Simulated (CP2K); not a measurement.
**BSiH4ClO (SMILES [SiH3]OBCl): a first try and a second**

Wanted: energy and forces of BSiH4ClO, MNDO.

The results are computed with CP2K 2026.2.

3 further runs of the same task are left out: 1 that didn't finish, 2 set aside as unsound or not needed.

**1. Starting point**

BSiH4ClO: 8 atoms, total charge 0, spin state singlet. As SMILES, `[SiH3]OBCl`. The coordinates come from a GFN2-xTB relaxation. This is one conformer, not always the lowest.

Bond lengths: Si1–O2 1.632 Å, O2–B3 1.307 Å, B3–Cl4 1.726 Å, Si1–H5 1.460 Å, Si1–H6 1.460 Å, Si1–H7 1.462 Å, B3–H8 1.175 Å. Angles: Si1–O2–B3 152.9°, O2–B3–Cl4 120.7°, O2–Si1–H5 104.1°, O2–Si1–H6 102.0°, O2–Si1–H7 110.8°, O2–B3–H8 121.0°, Cl4–B3–H8 118.3°, H5–Si1–H6 114.5°, H5–Si1–H7 112.3°, H6–Si1–H7 112.3°.

**2. The input as first written**

molecule.inp

```
&GLOBAL
    PROJECT molecule
    RUN_TYPE SCF
    PRINT_LEVEL MEDIUM
&END GLOBAL

&FORCE_EVAL
    METHOD QUICKSTEP
    &DFT
        CHARGE 0
        MULTIPLICITY 1
        ! Quickstep
        &QS
            METHOD MNDO
            EPS_DEFAULT 1.0E-10
            &SE
                &COULOMB
                    CUTOFF [angstrom] 50
                    RC_RANGE [angstrom] 0
                &END COULOMB
                &EXCHANGE
                    CUTOFF [angstrom] 50
                    RC_RANGE [angstrom] 0
                &END EXCHANGE
            &END SE
        &END QS
        ! no periodic images
        &POISSON
            PERIODIC NONE
            POISSON_SOLVER ANALYTIC
        &END POISSON
        ! SCF settings
        &SCF
            SCF_GUESS ATOMIC
            EPS_SCF 1.0E-06
            MAX_SCF 100
            ADDED_MOS 2
            &DIAGONALIZATION
                ALGORITHM STANDARD
            &END DIAGONALIZATION
            &MIXING
                METHOD DIRECT_P_MIXING
                ALPHA 0.4
            &END MIXING
        &END SCF
        &PRINT
            &MOMENTS
                PERIODIC F
                REFERENCE COM
                MAX_MOMENT 1
            &END MOMENTS
            &MO ON
                ENERGIES T
                OCCUPATION_NUMBERS T
                NDIGITS 6
                &EACH
                    QS_SCF 0
                &END EACH
                ADD_LAST NUMERIC
            &END MO
            &HIRSHFELD OFF
            &END HIRSHFELD
        &END PRINT
    &END DFT
    &SUBSYS
        ! vacuum box
        &CELL
            ABC [angstrom] 18.8 20.3 18.4
            PERIODIC NONE
        &END CELL
        &COORD
            UNIT bohr
            Si    -0.4849793     2.3487973    -0.4567279
            O     -0.6703992    -0.6065265     0.4056675
            B      0.2602153    -2.8764466     0.6871800
            Cl     3.2950776    -3.5639668    -0.2892037
            H     -1.6578189     2.3941507    -2.9540766
            H     -1.9445282     3.6126083     1.5139730
            H      2.1455572     3.1899900    -0.5179928
            H     -0.9431434    -4.4986064     1.6111994
        &END COORD
        &TOPOLOGY
            &CENTER_COORDINATES
            &END CENTER_COORDINATES
        &END TOPOLOGY
    &END SUBSYS
    ! extra output
    &PRINT
        &FORCES ON
        &END FORCES
    &END PRINT
&END FORCE_EVAL
```

The run is started by

```console
$ OMP_NUM_THREADS=1 cp2k.psmp molecule.inp > molecule.out
```

The program printed:

```text
*******************************************************************************
 *   ___                                                                       *
 *  /   \                                                                      *
 * [ABORT]                                                                     *
 *  \___/                    invalid value for enumeration:SCF                 *
 *    |                                                                        *
 *  O/|                                                                        *
 * /| |                                                                        *
 * / \                                     input/input_enumeration_types.F:215 *
 *******************************************************************************

 ===== Routine Calling Stack =====

            4 val_create_parsing
            3 section_vals_parse
            2 section_vals_parse
            1 read_input
```

Run time: 0.8 s. Hardware: 1 thread of Intel Xeon 6975P-C (Granite Rapids), shared host; peak memory 0.16 GiB.

**3. Reading the log**

The input was rejected.

The telling line is `\___/                    invalid value for enumeration:SCF`. Cause: unknown run type.

**4. The mended input**

mol.inp

```
&GLOBAL
 PROJECT mol
 RUN_TYPE ENERGY_FORCE
 PRINT_LEVEL MEDIUM
&END GLOBAL

&FORCE_EVAL
 METHOD QS
 &DFT
  &QS
   METHOD MNDO
   EPS_DEFAULT 1.0E-10
   &SE
    &COULOMB
     CUTOFF [angstrom] 50
     RC_RANGE [angstrom] 0
    &END COULOMB
    &EXCHANGE
     CUTOFF [angstrom] 50
     RC_RANGE [angstrom] 0
    &END EXCHANGE
   &END SE
  &END QS
  &POISSON
   PERIODIC NONE
   POISSON_SOLVER ANALYTIC
  &END POISSON
  # self-consistent field
  &SCF
   SCF_GUESS ATOMIC
   EPS_SCF 1.0E-06
   MAX_SCF 100
   ADDED_MOS 2
   &DIAGONALIZATION
    ALGORITHM STANDARD
   &END DIAGONALIZATION
   &MIXING
    METHOD DIRECT_P_MIXING
    ALPHA 0.4
   &END MIXING
  &END SCF
  &PRINT
   &MOMENTS
    PERIODIC F
    REFERENCE COM
    MAX_MOMENT 1
   &END MOMENTS
   &MO ON
    ENERGIES T
    OCCUPATION_NUMBERS T
    NDIGITS 6
    &EACH
     QS_SCF 0
    &END EACH
    ADD_LAST NUMERIC
   &END MO
   &HIRSHFELD OFF
   &END HIRSHFELD
  &END PRINT
 &END DFT
 &SUBSYS
  # box in angstrom
  &CELL
   ABC 18.8 20.3 18.4
   PERIODIC NONE
  &END CELL
  &COORD
   UNIT bohr
   Si    -0.4849793     2.3487973    -0.4567279
   O     -0.6703992    -0.6065265     0.4056675
   B      0.2602153    -2.8764466     0.6871800
   Cl     3.2950776    -3.5639668    -0.2892037
   H     -1.6578189     2.3941507    -2.9540766
   H     -1.9445282     3.6126083     1.5139730
   H      2.1455572     3.1899900    -0.5179928
   H     -0.9431434    -4.4986064     1.6111994
  &END COORD
  &TOPOLOGY
   &CENTER_COORDINATES
   &END CENTER_COORDINATES
  &END TOPOLOGY
 &END SUBSYS
 # extra output
 &PRINT
  &FORCES ON
  &END FORCES
 &END PRINT
&END FORCE_EVAL
```

The run is started by

```console
$ OMP_NUM_THREADS=1 cp2k.psmp -i mol.inp -o mol.out
```

The program printed:

```text
CP2K| version string:                                       CP2K version 2026.2
[...]
 GLOBAL| Method name                                                        CP2K
[...]
 GLOBAL| Run type                                                   ENERGY_FORCE
[...]
                             - Atoms:                                          8
[...]
                             - Spherical basis functions:                     20
[...]
 Number of electrons:                                                         24
[...]
     1 P_Mix/Diag. 0.40E+00    0.0     0.77283081       -27.9909271610 -2.80E+01
[...]
    16 DIIS/Diag.  0.14E-06    0.0     0.00000034       -32.8887339226 -5.37E-12
  *** SCF run converged in    16 steps ***
  Core-core repulsion energy [eV]:                           1299.53306754170558
  Core Hamiltonian energy [eV]:                             -1439.71792089006135
  Two-electron integral energy [eV]:                        -1509.52621994907418
  Electronic energy [eV]:                                   -2194.48103086459832
  Total energy [eV]:                                         -894.94796332289286
  Atomic reference energy [eV]:                               889.22866564752030
  Heat of formation [kcal/mol]:                              -131.89014805743119
[...]
 SE_DIPOLE| Moment [Debye]          1.04160071      -2.13536542       0.15416680
 SE_DIPOLE| Derivative [a.u.]       0.00000000       0.00000000       0.00000000
 ENERGY| Total FORCE_EVAL ( QS ) energy [hartree]            -32.888733922559027
 FORCES| Atomic forces [hartree/bohr]
 FORCES|   Atom     x               y               z               |f|
 FORCES|      1 -3.54162355E-03  3.28849480E-02 -8.49701241E-03   3.41491160E-02
 FORCES|      2  3.66163508E-03 -1.68959967E-02  4.23968229E-03   1.78004826E-02
 FORCES|      3 -4.66769536E-02  8.01087228E-03  1.57239876E-02   4.99014615E-02
 FORCES|      4  4.63713147E-02 -1.16987988E-02 -1.46692070E-02   5.00234581E-02
 FORCES|      5  1.26473847E-02  4.25655873E-03  2.51171020E-02   2.84419311E-02
 FORCES|      6  1.55073407E-02 -7.05408725E-03 -2.23362906E-02   2.80917717E-02
 FORCES|      7 -2.87554333E-02 -8.10854817E-03  4.74285882E-04   2.98805697E-02
 FORCES|      8  7.86335284E-04 -1.39494812E-03 -5.25477809E-05   1.60217499E-03
 FORCES| Sum    -1.11022302E-16 -6.66133815E-16 -4.16333634E-17
 FORCES| Total atomic force                                       6.76604425E-16
[...]
```

It took 0.86 s on 1 thread of Intel Xeon 6975P-C (Granite Rapids), shared host; peak memory 0.19 GiB.

**5. What came out**

Level: MNDO.

| quantity | value |
| --- | --- |
| total energy | -32.88873 Eh |
| dipole moment | 2.38 D |
| HOMO energy | -11.45 eV |
| LUMO energy | 0.97 eV |
| HOMO–LUMO gap | 12.42 eV |
| heat of formation at this unrelaxed shape | -131.9 kcal/mol |
| largest force on an atom | 2.572 eV/Å |

The largest force is 2.57 eV/Å: the shape isn't a stationary point for this species at this level.
